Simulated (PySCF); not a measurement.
# SeF (Selenium monofluoride): levels of theory compared

We compute a comparison of 6 runs (UHF/3-21G, U-r2SCAN/aug-cc-pVTZ, U-revPBE/aug-cc-pVTZ, UCAM-B3LYP/aug-cc-pVTZ, UM06-2X/aug-cc-pVTZ, UPBE/aug-cc-pVTZ) of SeF (Selenium monofluoride). 

The calculation is run with PySCF 2.14.0.

8 further runs of the same task are left out: 8 set aside as unsound or not needed.

### Step 1. The system as given

SeF has 2 atoms, charge 0, and is taken as a doublet. As SMILES, `F[Se]`. The shape is that of a PBE0-D4/def2-TZVP optimisation.

Bond lengths: F1–Se2 1.737 Å.

### Step 2. The energy at UHF/3-21G (run 1)

The input, calc.py:

```python
from pyscf import gto

mol = gto.M(
    atom=[
    ('F', (0.000000, -0.000000, 0.035070)),
    ('Se', (-0.000000, 0.000000, 1.772540)),
],
    spin=1,
    max_memory=1860,
    verbose=4,
    charge=0,
    basis='3-21g',
)

mf = mol.UHF()
mf.conv_tol = 1e-10
mf.kernel()
if not mf.converged:
    mf = mf.newton().run(mf.mo_coeff, mf.mo_occ)

e_final = mf.e_tot
print(f'total energy: {e_final:.8f} hartree')
```

Command:

```bash
$ OMP_NUM_THREADS=1 python calc.py
```

Standard output:

```text
PySCF version 2.14.0

[INPUT] num. atoms = 2
[INPUT] num. electrons = 43
[INPUT] charge = 0
[INPUT] spin (= nelec alpha-beta = 2S) = 1
[INPUT] symmetry False subgroup None
[INPUT] Mole.unit = angstrom
[INPUT] Symbol           X                Y                Z      unit          X                Y                Z       unit  Magmom
[INPUT]  1 F      0.000000000000   0.000000000000   0.035070000000 AA    0.000000000000   0.000000000000   0.066272695188 Bohr   0.0
[INPUT]  2 Se     0.000000000000   0.000000000000   1.772540000000 AA    0.000000000000   0.000000000000   3.349615144837 Bohr   0.0

nuclear repulsion = 93.1977107757371
number of shells = 15
number of NR pGTOs = 69
number of NR cGTOs = 31
basis = 3-21g
ecp = {}

[... 19 lines left out ...]
WARN: beta  nocc = 21  HOMO -0.277326219442608 >= LUMO -0.277326219442596
[... 50 lines left out ...]
converged SCF energy = -2487.34147871401  <S^2> = 0.75234322  2S+1 = 2.0023418
total energy: -2487.34147871 hartree
```

It took 0.78 s on 1 thread of Arm Neoverse V1, shared host; peak memory 0.11 GiB.

### Step 3. The energy at U-r2SCAN/aug-cc-pVTZ (run 2)

The input, calc.py:

```python
from pyscf import gto, dft

mol = gto.M(
    atom='''
F      0.000000     0.000000     0.035070
Se     0.000000     0.000000     1.772540
''',
    verbose=3,
    max_memory=1860,
    basis='aug-cc-pvtz',
    spin=1,
)

myscf = dft.UKS(mol, xc='r2scan')
myscf.conv_tol = 1e-10
myscf.grids.level = 5
myscf.kernel()
if not myscf.converged:
    myscf = myscf.newton().run(myscf.mo_coeff, myscf.mo_occ)

e_tot = myscf.e_tot
print('E = %.10f Eh' % e_tot)
```

Command:

```bash
$ OMP_NUM_THREADS=1 python calc.py
```

Standard output:

```text
converged SCF energy = -2501.37380320028  <S^2> = 0.75531134  2S+1 = 2.0053043
E = -2501.3738032003 Eh
```

Run time: 53 s. Hardware: 1 thread of Arm Neoverse V1, shared host; peak memory 0.57 GiB.

Runs 3 to 4 aren't shown in full; the table further down has their settings and results.

### Step 4. The energy at UM06-2X/aug-cc-pVTZ (run 5)

The input, run.py:

```python
from pyscf import gto, dft

system = gto.M(
    atom='''
F        0.000000       0.000000       0.035070
Se       0.000000       0.000000       1.772540
''',
    spin=1,
    verbose=3,
    basis='aug-cc-pvtz',
    max_memory=1860,
)

mf = dft.UKS(system)
mf.xc = 'm06-2x'
mf.grids.level = 5
mf.conv_tol = 1e-10
mf.kernel()
if not mf.converged:
    mf = mf.newton().run(mf.mo_coeff, mf.mo_occ)

e_tot = mf.e_tot
print(f'total energy: {e_tot:.8f} hartree')
```

Command:

```bash
$ OMP_NUM_THREADS=1 python run.py
```

Standard output:

```text
WARN: HOMO -0.252126924260543 >= LUMO -0.252126924260545

converged SCF energy = -2501.42185149926  <S^2> = 0.75545325  2S+1 = 2.0054458
total energy: -2501.42185150 hartree
```

Wall time 50 s (1 thread of Arm Neoverse V1, shared host); peak memory 0.57 GiB.

### Step 5. A single-point energy at UPBE/aug-cc-pVTZ (run 6)

The input, run.py:

```python
from pyscf import gto, dft

mol = gto.Mole()
mol.atom = '''
F      0.000000     0.000000     0.066273
Se     0.000000     0.000000     3.349615
'''
mol.spin = 1
mol.max_memory = 1860
mol.verbose = 4
mol.unit = 'bohr'
mol.basis = 'aug-cc-pvtz'
mol.charge = 0
mol.build()

ks = dft.UKS(mol, xc='pbe')
ks.conv_tol = 1e-10
ks.grids.level = 5
ks.kernel()
if not ks.converged:
    ks = ks.newton().run(ks.mo_coeff, ks.mo_occ)

energy = ks.e_tot
print('E(%s) = %.9f' % ('PBE', energy))
```

Command:

```bash
$ OMP_NUM_THREADS=1 python run.py
```

Standard output:

```text
PySCF version 2.14.0

[INPUT] num. atoms = 2
[INPUT] num. electrons = 43
[INPUT] charge = 0
[INPUT] spin (= nelec alpha-beta = 2S) = 1
[INPUT] symmetry False subgroup None
[INPUT] Mole.unit = bohr
[INPUT] Symbol           X                Y                Z      unit          X                Y                Z       unit  Magmom
[INPUT]  1 F      0.000000000000   0.000000000000   0.035070161299 AA    0.000000000000   0.000000000000   0.066273000000 Bohr   0.0
[INPUT]  2 Se     0.000000000000   0.000000000000   1.772539923356 AA    0.000000000000   0.000000000000   3.349615000000 Bohr   0.0

nuclear repulsion = 93.1977235390038
number of shells = 27
number of NR pGTOs = 185
number of NR cGTOs = 105
basis = aug-cc-pvtz
ecp = {}

[... 36 lines left out ...]
WARN: beta  nocc = 21  HOMO -0.229429322527969 >= LUMO -0.229429322527967
[... 1 line left out ...]
WARN: HOMO -0.229429322527968 >= LUMO -0.229429322527967
[... 46 lines left out ...]
converged SCF energy = -2500.97825173059  <S^2> = 0.75249631  2S+1 = 2.0024947
E(PBE) = -2500.978251731
```

Run time: 21 s. Hardware: 1 thread of Arm Neoverse V1, shared host; peak memory 0.52 GiB.

### Step 6. The series

| run | level | integration grid | energy (Eh) | dipole moment (D) | HOMO energy (eV) | LUMO energy (eV) | wall time |
| --- | --- | --- | --- | --- | --- | --- | --- |
| 1 | UHF/3-21G | – | -2487.341479 | 2.16 | -9.40 | -0.08 | 0.78 s |
| 2 | U-r2SCAN/aug-cc-pVTZ | 5 | -2501.373803 | 1.21 | -6.02 | -5.20 | 53 s |
| 3 | U-revPBE/aug-cc-pVTZ | 5 | -2501.199845 | 1.13 | -5.71 | -5.41 | 21 s |
| 4 | UCAM-B3LYP/aug-cc-pVTZ | 5 | -2501.533947 | 1.46 | -8.44 | -3.45 | 42 s |
| 5 | UM06-2X/aug-cc-pVTZ | 5 | -2501.421851 | 1.53 | -8.26 | -3.39 | 50 s |
| 6 | UPBE/aug-cc-pVTZ | 5 | -2500.978252 | 1.15 | -5.75 | -5.53 | 21 s |

### Step 7. What came out

```
                                 quantity           value
                      run 6: total energy  -2500.97825 Eh
                     run 6: dipole moment          1.15 D
run 6: HOMO energy (highest over α and β)        -5.75 eV
 run 6: LUMO energy (lowest over α and β)        -5.53 eV
                              run 6: ⟨S²⟩           0.752
```

In words: The dipole moment (its size) runs from 1.13 D (U-revPBE/aug-cc-pVTZ) to 2.16 D (UHF/3-21G). The two ends differ in method and basis. Totals of different functionals can't be ranked against each other. All runs together took 3.1 min, the longest 53 s.
